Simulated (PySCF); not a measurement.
# SnC⁺ (quartet) at other levels of theory, part 2 of 3

PySCF 2.14.0; each run moves one setting of the base script, with the edits that it forces. Earlier steps stand in the parts before.

## 5. Geometry optimisation

Edit 3 changes step after the SCF: mp2 → optimize.

input.py

```python
from pyscf import gto, scf
from pyscf.geomopt.geometric_solver import optimize

mol = gto.M(
    atom='Sn 0 0 0; C 0 0 1.944',
    basis='x2c-svpall',
    charge=1,
    spin=3,
    verbose=4,
)
mf = scf.UHF(mol)
mf = mf.sfx2c1e()
mf.kernel()
mol_eq = optimize(mf, maxsteps=30)
print('optimised geometry (angstrom)')
print(mol_eq.tostring('raw'))
print('orbital energies (hartree):', [e[max(0, n-3):n+3].round(4) for e, n in zip(mf.mo_energy, mol.nelec)])
```

Launch:

```
OMP_NUM_THREADS=1 python input.py
```

Output:

```text
PySCF version 2.14.0

[INPUT] verbose = 4
[INPUT] num. atoms = 2
[INPUT] num. electrons = 55
[INPUT] charge = 1
[INPUT] spin (= nelec alpha-beta = 2S) = 3
[INPUT] symmetry False subgroup None
[INPUT] Mole.unit = angstrom
[INPUT] Symbol           X                Y                Z      unit          X                Y                Z       unit  Magmom
[INPUT]  1 Sn     0.000000000000   0.000000000000   0.000000000000 AA    0.000000000000   0.000000000000   0.000000000000 Bohr   0.0
[INPUT]  2 C      0.000000000000   0.000000000000   1.944000000000 AA    0.000000000000   0.000000000000   3.673627586154 Bohr   0.0

nuclear repulsion = 81.6631498333333
number of shells = 6
number of NR pGTOs = 129
number of NR cGTOs = 50
basis = x2c-svpall
ecp = {}

******** <class 'pyscf.x2c.sfx2c1e.sfX2C1eUHF'> ********
method = sfX2C1eUHF
initial guess = minao
damping factor = 0
level_shift factor = 0
DIIS = <class 'pyscf.scf.diis.CDIIS'>
diis_start_cycle = 1
diis_space = 8
diis_damp = 0
SCF conv_tol = 1e-09
SCF conv_tol_grad = None
SCF max_cycles = 50
direct_scf = True
direct_scf_tol = 1e-13
number electrons alpha = 29  beta = 26

******** <class 'pyscf.x2c.sfx2c1e.SpinFreeX2CHelper'> ********
approx = 1e
xuncontract = 1
Set gradient conv threshold to 3.16228e-05
init E= -6210.65931476162
[... the frontier-level lines of each cycle are left out ...]

cycle= 1 E= -6210.53923714051  delta_E= 0.12  |g|= 0.292  |ddm|= 1.27
cycle= 2 E= -6210.61935602598  delta_E= -0.0801  |g|= 0.175  |ddm|= 0.722
cycle= 3 E= -6210.64783017065  delta_E= -0.0285  |g|= 0.0586  |ddm|= 0.321
cycle= 4 E= -6210.658927364  delta_E= -0.0111  |g|= 0.0424  |ddm|= 0.179
cycle= 5 E= -6210.66681999087  delta_E= -0.00789  |g|= 0.0294  |ddm|= 0.174
cycle= 6 E= -6210.67188608656  delta_E= -0.00507  |g|= 0.0119  |ddm|= 0.207
cycle= 7 E= -6210.67244850692  delta_E= -0.000562  |g|= 0.00287  |ddm|= 0.0682
cycle= 8 E= -6210.67247582961  delta_E= -2.73e-05  |g|= 0.00118  |ddm|= 0.0237
cycle= 9 E= -6210.67247957113  delta_E= -3.74e-06  |g|= 0.000316  |ddm|= 0.00652
cycle= 10 E= -6210.67247980783  delta_E= -2.37e-07  |g|= 0.000113  |ddm|= 0.00135
cycle= 11 E= -6210.6724798416  delta_E= -3.38e-08  |g|= 3.91e-05  |ddm|= 0.000464
cycle= 12 E= -6210.67247984691  delta_E= -5.31e-09  |g|= 1.05e-05  |ddm|= 0.000233
cycle= 13 E= -6210.67247984725  delta_E= -3.37e-10  |g|= 2.33e-06  |ddm|= 6.17e-05
Extra cycle  E= -6210.67247984726  delta_E= -1.18e-11  |g|= 1.31e-06  |ddm|= 5.87e-06
converged SCF energy = -6210.67247984726  <S^2> = 3.7546239  2S+1 = 4.0023113
Create scanner for <class 'pyscf.grad.uhf.Gradients'>
Create scanner for <class 'pyscf.x2c.sfx2c1e.sfX2C1eUHF'>
input.py

Current date and time:

#|     Arguments passed to driver run_optimizer():      |#
logIni                    <dir>
maxiter                   30
----------------------------------------------------------
Custom engine selected.
Bonds will be generated from interatomic distances less than 1.20 times sum of covalent radii
6 internal coordinates being used (instead of 6 Cartesians)
Internal coordinate system (atoms numbered from 1):
Distance 1-2
Translation-X 1-2
Translation-Y 1-2
Translation-Z 1-2
Rotation-A 1-2
Rotation-B 1-2
Rotation-C 1-2
> ===== Optimization Info: ====
> Job type: Energy minimization
> Maximum number of optimization cycles: 30
> Initial / maximum trust radius (Angstrom): 0.100 / 0.300
> Convergence Criteria:
> Will converge when all 5 criteria are reached:
>  |Delta-E| < 1.00e-06
>  RMS-Grad  < 3.00e-04
>  Max-Grad  < 4.50e-04
>  RMS-Disp  < 1.20e-03
>  Max-Disp  < 1.80e-03
> === End Optimization Info ===

Geometry optimization cycle 1
Cartesian coordinates (Angstrom)
 Atom        New coordinates             dX        dY        dZ
  Sn   0.000000   0.000000   0.000000    0.000000  0.000000  0.000000
   C   0.000000   0.000000   1.944000    0.000000  0.000000  0.000000

WARN: Mole.unit (angstrom) is changed to Bohr

New geometry
   1 Sn     0.000000000000   0.000000000000   0.000000000000 AA    0.000000000000   0.000000000000   0.000000000000 Bohr
   2 C      0.000000000000   0.000000000000   1.944000000000 AA    0.000000000000   0.000000000000   3.673627586154 Bohr

******** <class 'pyscf.scf.hf.sfX2C1eUHF_Scanner'> ********
method = sfX2C1eUHF_Scanner
initial guess = minao
damping factor = 0
level_shift factor = 0
DIIS = <class 'pyscf.scf.diis.CDIIS'>
diis_start_cycle = 1
diis_space = 8
diis_damp = 0
SCF conv_tol = 1e-09
SCF conv_tol_grad = None
SCF max_cycles = 50
direct_scf = True
direct_scf_tol = 1e-13
number electrons alpha = 29  beta = 26

******** <class 'pyscf.x2c.sfx2c1e.SpinFreeX2CHelper'> ********
approx = 1e
xuncontract = 1
Set gradient conv threshold to 3.16228e-05
init E= -6210.67247984726
cycle= 1 E= -6210.67247984726  delta_E=    0  |g|= 7.57e-07  |ddm|= 3.33e-06
Extra cycle  E= -6210.67247984726  delta_E= -5.46e-12  |g|= 4.68e-07  |ddm|= 1.92e-06
converged SCF energy = -6210.67247984726  <S^2> = 3.7546238  2S+1 = 4.0023112

******** <class 'pyscf.grad.rhf.Gradients_Scanner'> for <class 'pyscf.scf.hf.sfX2C1eUHF_Scanner'> ********
unit = Eh/Bohr
--------------- sfX2C1eUHF_Scanner gradients ---------------
         x                y                z
0 Sn    -0.0000000000     0.0000000000     0.0750741018
1 C     0.0000000000    -0.0000000000    -0.0750741018
----------------------------------------------
cycle 1: E = -6210.67247985  dE = -6210.67  norm(grad) = 0.106171
Step    0 : Gradient = 7.507e-02/7.507e-02 (rms/max) Energy = -6210.6724798473
Hessian Eigenvalues: 5.00000e-02 5.00000e-02 5.00000e-02 ... 5.00000e-02 5.00000e-02 1.74080e-01

Geometry optimization cycle 2
Cartesian coordinates (Angstrom)
 Atom        New coordinates             dX        dY        dZ
  Sn   0.000000  -0.000000  -0.100000    0.000000 -0.000000 -0.100000
   C  -0.000000   0.000000   2.044000   -0.000000  0.000000  0.100000
New geometry
   1 Sn     0.000000000044  -0.000000000023  -0.100000000002 AA    0.000000000084  -0.000000000043  -0.188972612461 Bohr
   2 C     -0.000000000044   0.000000000023   2.044000000004 AA   -0.000000000084   0.000000000043   3.862600198619 Bohr

******** <class 'pyscf.scf.hf.sfX2C1eUHF_Scanner'> ********
method = sfX2C1eUHF_Scanner
initial guess = minao
damping factor = 0
level_shift factor = 0
DIIS = <class 'pyscf.scf.diis.CDIIS'>
diis_start_cycle = 1
diis_space = 8
diis_damp = 0
SCF conv_tol = 1e-09
SCF conv_tol_grad = None
SCF max_cycles = 50
direct_scf = True
direct_scf_tol = 1e-13
number electrons alpha = 29  beta = 26

******** <class 'pyscf.x2c.sfx2c1e.SpinFreeX2CHelper'> ********
approx = 1e
xuncontract = 1
Set gradient conv threshold to 3.16228e-05
init E= -6210.64552645276
cycle= 1 E= -6210.68089363066  delta_E= -0.0354  |g|= 0.0313  |ddm|= 0.177
cycle= 2 E= -6210.68171085394  delta_E= -0.000817  |g|= 0.0114  |ddm|= 0.0624
cycle= 3 E= -6210.68183860468  delta_E= -0.000128  |g|= 0.00428  |ddm|= 0.0189
cycle= 4 E= -6210.6818868356  delta_E= -4.82e-05  |g|= 0.00221  |ddm|= 0.0142
cycle= 5 E= -6210.68190665684  delta_E= -1.98e-05  |g|= 0.000853  |ddm|= 0.0116
cycle= 6 E= -6210.68191000516  delta_E= -3.35e-06  |g|= 0.000283  |ddm|= 0.00597
cycle= 7 E= -6210.68191033156  delta_E= -3.26e-07  |g|= 0.000105  |ddm|= 0.0019
cycle= 8 E= -6210.68191037562  delta_E= -4.41e-08  |g|= 3.61e-05  |ddm|= 0.00071
cycle= 9 E= -6210.68191038129  delta_E= -5.67e-09  |g|= 1.85e-05  |ddm|= 0.000202
cycle= 10 E= -6210.68191038308  delta_E= -1.79e-09  |g|= 5.24e-06  |ddm|= 0.000111
cycle= 11 E= -6210.68191038319  delta_E= -1.11e-10  |g|= 8.2e-07  |ddm|= 3.17e-05
Extra cycle  E= -6210.68191038319  delta_E= -1.82e-12  |g|= 4.42e-07  |ddm|= 1.76e-06
converged SCF energy = -6210.68191038319  <S^2> = 3.7546916  2S+1 = 4.0023451

******** <class 'pyscf.grad.rhf.Gradients_Scanner'> for <class 'pyscf.scf.hf.sfX2C1eUHF_Scanner'> ********
unit = Eh/Bohr
--------------- sfX2C1eUHF_Scanner gradients ---------------
         x                y                z
0 Sn     0.0000000000    -0.0000000000    -0.0132576328
1 C    -0.0000000000     0.0000000000     0.0132576328
----------------------------------------------
cycle 2: E = -6210.68191038  dE = -0.00943054  norm(grad) = 0.0187491
Step    1 : Displace = 1.000e-01/1.000e-01 (rms/max) Trust = 1.000e-01 (=) Grad = 1.326e-02/1.326e-02 (rms/max) E (change) = -6210.6819103832 (-9.431e-03) Quality = 0.592
Hessian Eigenvalues: 5.00000e-02 5.00000e-02 5.00000e-02 ... 5.00000e-02 5.00000e-02 2.33716e-01

Geometry optimization cycle 3
Cartesian coordinates (Angstrom)
 Atom        New coordinates             dX        dY        dZ
  Sn   0.000000   0.000000  -0.084991   -0.000000  0.000000  0.015009
   C  -0.000000  -0.000000   2.028991    0.000000 -0.000000 -0.015009
New geometry
   1 Sn     0.000000000018   0.000000000079  -0.084991087475 AA    0.000000000034   0.000000000148  -0.160609878357 Bohr
   2 C     -0.000000000018  -0.000000000079   2.028991087477 AA   -0.000000000034  -0.000000000148   3.834237464515 Bohr

******** <class 'pyscf.scf.hf.sfX2C1eUHF_Scanner'> ********
method = sfX2C1eUHF_Scanner
initial guess = minao
damping factor = 0
level_shift factor = 0
DIIS = <class 'pyscf.scf.diis.CDIIS'>
diis_start_cycle = 1
diis_space = 8
diis_damp = 0
SCF conv_tol = 1e-09
SCF conv_tol_grad = None
SCF max_cycles = 50
direct_scf = True
direct_scf_tol = 1e-13
number electrons alpha = 29  beta = 26

******** <class 'pyscf.x2c.sfx2c1e.SpinFreeX2CHelper'> ********
approx = 1e
xuncontract = 1
Set gradient conv threshold to 3.16228e-05
init E= -6210.69220840243
cycle= 1 E= -6210.68238688737  delta_E= 0.00982  |g|= 0.0046  |ddm|= 0.0243
cycle= 2 E= -6210.68240617946  delta_E= -1.93e-05  |g|= 0.00169  |ddm|= 0.00896
cycle= 3 E= -6210.68240938079  delta_E= -3.2e-06  |g|= 0.000748  |ddm|= 0.00291
cycle= 4 E= -6210.68241095659  delta_E= -1.58e-06  |g|= 0.000372  |ddm|= 0.00266
cycle= 5 E= -6210.68241152527  delta_E= -5.69e-07  |g|= 0.000136  |ddm|= 0.00206
cycle= 6 E= -6210.68241160493  delta_E= -7.97e-08  |g|= 4.75e-05  |ddm|= 0.000912
cycle= 7 E= -6210.68241161398  delta_E= -9.05e-09  |g|= 1.72e-05  |ddm|= 0.000318
cycle= 8 E= -6210.68241161516  delta_E= -1.18e-09  |g|= 6.29e-06  |ddm|= 0.000112
cycle= 9 E= -6210.68241161534  delta_E= -1.78e-10  |g|= 3.07e-06  |ddm|= 3.44e-05
Extra cycle  E= -6210.68241161536  delta_E= -2.73e-11  |g|= 2.18e-06  |ddm|= 6.19e-06
converged SCF energy = -6210.68241161536  <S^2> = 3.7545823  2S+1 = 4.0022905

******** <class 'pyscf.grad.rhf.Gradients_Scanner'> for <class 'pyscf.scf.hf.sfX2C1eUHF_Scanner'> ********
unit = Eh/Bohr
--------------- sfX2C1eUHF_Scanner gradients ---------------
         x                y                z
0 Sn     0.0000000000    -0.0000000000    -0.0042143014
1 C    -0.0000000000     0.0000000000     0.0042143014
----------------------------------------------
cycle 3: E = -6210.68241162  dE = -0.000501232  norm(grad) = 0.00595992
Step    2 : Displace = 1.501e-02/1.501e-02 (rms/max) Trust = 1.000e-01 (=) Grad = 4.214e-03/4.214e-03 (rms/max) E (change) = -6210.6824116154 (-5.012e-04) Quality = 1.333
Hessian Eigenvalues: 5.00000e-02 5.00000e-02 5.00000e-02 ... 5.00000e-02 5.00000e-02 1.59423e-01

Geometry optimization cycle 4
Cartesian coordinates (Angstrom)
 Atom        New coordinates             dX        dY        dZ
  Sn   0.000000   0.000000  -0.077997    0.000000  0.000000  0.006994
   C  -0.000000  -0.000000   2.021997   -0.000000 -0.000000 -0.006994
New geometry
   1 Sn     0.000000000022   0.000000000233  -0.077996753424 AA    0.000000000042   0.000000000441  -0.147392502576 Bohr
   2 C     -0.000000000022  -0.000000000233   2.021996753426 AA   -0.000000000042  -0.000000000441   3.821020088735 Bohr

******** <class 'pyscf.scf.hf.sfX2C1eUHF_Scanner'> ********
method = sfX2C1eUHF_Scanner
initial guess = minao
damping factor = 0
level_shift factor = 0
DIIS = <class 'pyscf.scf.diis.CDIIS'>
diis_start_cycle = 1
diis_space = 8
diis_damp = 0
SCF conv_tol = 1e-09
SCF conv_tol_grad = None
SCF max_cycles = 50
direct_scf = True
direct_scf_tol = 1e-13
number electrons alpha = 29  beta = 26

******** <class 'pyscf.x2c.sfx2c1e.SpinFreeX2CHelper'> ********
approx = 1e
xuncontract = 1
Set gradient conv threshold to 3.16228e-05
init E= -6210.6868975914
cycle= 1 E= -6210.6824571245  delta_E= 0.00444  |g|= 0.00215  |ddm|= 0.0116
cycle= 2 E= -6210.68246125  delta_E= -4.13e-06  |g|= 0.000781  |ddm|= 0.00417
cycle= 3 E= -6210.68246190909  delta_E= -6.59e-07  |g|= 0.000333  |ddm|= 0.00134
cycle= 4 E= -6210.68246221163  delta_E= -3.03e-07  |g|= 0.000164  |ddm|= 0.00117
cycle= 5 E= -6210.68246231919  delta_E= -1.08e-07  |g|= 6.05e-05  |ddm|= 0.000884
cycle= 6 E= -6210.68246233483  delta_E= -1.56e-08  |g|= 2.12e-05  |ddm|= 0.000401
cycle= 7 E= -6210.68246233663  delta_E= -1.8e-09  |g|= 7.77e-06  |ddm|= 0.000141
cycle= 8 E= -6210.68246233687  delta_E= -2.38e-10  |g|= 2.84e-06  |ddm|= 5.03e-05
Extra cycle  E= -6210.6824623369  delta_E= -2.64e-11  |g|= 2.04e-06  |ddm|= 6.88e-06
converged SCF energy = -6210.6824623369  <S^2> = 3.7545488  2S+1 = 4.0022738

******** <class 'pyscf.grad.rhf.Gradients_Scanner'> for <class 'pyscf.scf.hf.sfX2C1eUHF_Scanner'> ********
unit = Eh/Bohr
--------------- sfX2C1eUHF_Scanner gradients ---------------
         x                y                z
0 Sn     0.0000000000    -0.0000000000     0.0004235081
1 C    -0.0000000000     0.0000000000    -0.0004235081
----------------------------------------------
cycle 4: E = -6210.68246234  dE = -5.07215e-05  norm(grad) = 0.000598931
Step    3 : Displace = 6.994e-03/6.994e-03 (rms/max) Trust = 1.414e-01 (+) Grad = 4.235e-04/4.235e-04 (rms/max) E (change) = -6210.6824623369 (-5.072e-05) Quality = 0.911
Hessian Eigenvalues: 5.00000e-02 5.00000e-02 5.00000e-02 ... 5.00000e-02 5.00000e-02 1.75444e-01

Geometry optimization cycle 5
Cartesian coordinates (Angstrom)
 Atom        New coordinates             dX        dY        dZ
  Sn  -0.000000   0.000000  -0.078635   -0.000000 -0.000000 -0.000639
   C   0.000000  -0.000000   2.022635    0.000000  0.000000  0.000639
New geometry
   1 Sn    -0.000000000057   0.000000000230  -0.078635450945 AA   -0.000000000108   0.000000000435  -0.148599465967 Bohr
   2 C      0.000000000057  -0.000000000230   2.022635450945 AA    0.000000000108  -0.000000000435   3.822227052121 Bohr

******** <class 'pyscf.scf.hf.sfX2C1eUHF_Scanner'> ********
method = sfX2C1eUHF_Scanner
initial guess = minao
damping factor = 0
level_shift factor = 0
DIIS = <class 'pyscf.scf.diis.CDIIS'>
diis_start_cycle = 1
diis_space = 8
diis_damp = 0
SCF conv_tol = 1e-09
SCF conv_tol_grad = None
SCF max_cycles = 50
direct_scf = True
direct_scf_tol = 1e-13
number electrons alpha = 29  beta = 26

******** <class 'pyscf.x2c.sfx2c1e.SpinFreeX2CHelper'> ********
approx = 1e
xuncontract = 1
Set gradient conv threshold to 3.16228e-05
init E= -6210.68206853069
cycle= 1 E= -6210.68246279004  delta_E= -0.000394  |g|= 0.000197  |ddm|= 0.00106
cycle= 2 E= -6210.68246282432  delta_E= -3.43e-08  |g|= 7.12e-05  |ddm|= 0.000383
cycle= 3 E= -6210.68246282975  delta_E= -5.43e-09  |g|= 3e-05  |ddm|= 0.000122
cycle= 4 E= -6210.68246283216  delta_E= -2.41e-09  |g|= 1.47e-05  |ddm|= 0.000104
cycle= 5 E= -6210.68246283302  delta_E= -8.6e-10  |g|= 5.42e-06  |ddm|= 7.88e-05
Extra cycle  E= -6210.68246283309  delta_E= -7.09e-11  |g|= 3.68e-06  |ddm|= 1.6e-05
converged SCF energy = -6210.68246283309  <S^2> = 3.7545509  2S+1 = 4.0022748

******** <class 'pyscf.grad.rhf.Gradients_Scanner'> for <class 'pyscf.scf.hf.sfX2C1eUHF_Scanner'> ********
unit = Eh/Bohr
--------------- sfX2C1eUHF_Scanner gradients ---------------
         x                y                z
0 Sn     0.0000000000    -0.0000000000    -0.0000125443
1 C    -0.0000000000     0.0000000000     0.0000125443
----------------------------------------------
cycle 5: E = -6210.68246283  dE = -4.96195e-07  norm(grad) = 1.77403e-05
Step    4 : Displace = 6.387e-04/6.387e-04 (rms/max) Trust = 2.000e-01 (+) Grad = 1.254e-05/1.254e-05 (rms/max) E (change) = -6210.6824628331 (-4.962e-07) Quality = 0.971
Hessian Eigenvalues: 5.00000e-02 5.00000e-02 5.00000e-02 ... 5.00000e-02 5.00000e-02 1.75444e-01
Converged! =D

    #| If this code has benefited your research, please support us by citing: |#
    #| Wang, L.-P.; Song, C.C. (2016) "Geometry optimization made simple with |#
    #| translation and rotation coordinates", J. Chem, Phys. 144, 214108.     |#
    #|                                     |#
optimised geometry (angstrom)
Sn         -0.00000000        0.00000000       -0.07863545
C           0.00000000       -0.00000000        2.02263545
orbital energies (hartree): [array([-0.6649, -0.6649, -0.6156, -0.2075, -0.2075, -0.0641]), array([-1.5993, -0.9212, -0.6406, -0.2401, -0.2401, -0.1491])]
```

It took 35 s on 1 thread of Arm Neoverse N1, shared host.

Result: at the starting geometry E(SCF) = -6210.672480 Eh (no change), 13 cycles, ⟨S²⟩ = 3.755, optimised bond 2.101 Å in 5 steps; the optimisation lowers the energy by 0.272 eV.

The steps of the relaxation:

```tsv
step	energy from step 1 (hartree)
1	0.000000
2	-0.009431
3	-0.009932
4	-0.009982
5	-0.009983
```

The bond:

```tsv
bond	before (Å)	after (Å)	change (Å)
Sn1–C2	1.944	2.101	+0.157
```

(Part 2 of 3 ends here.)
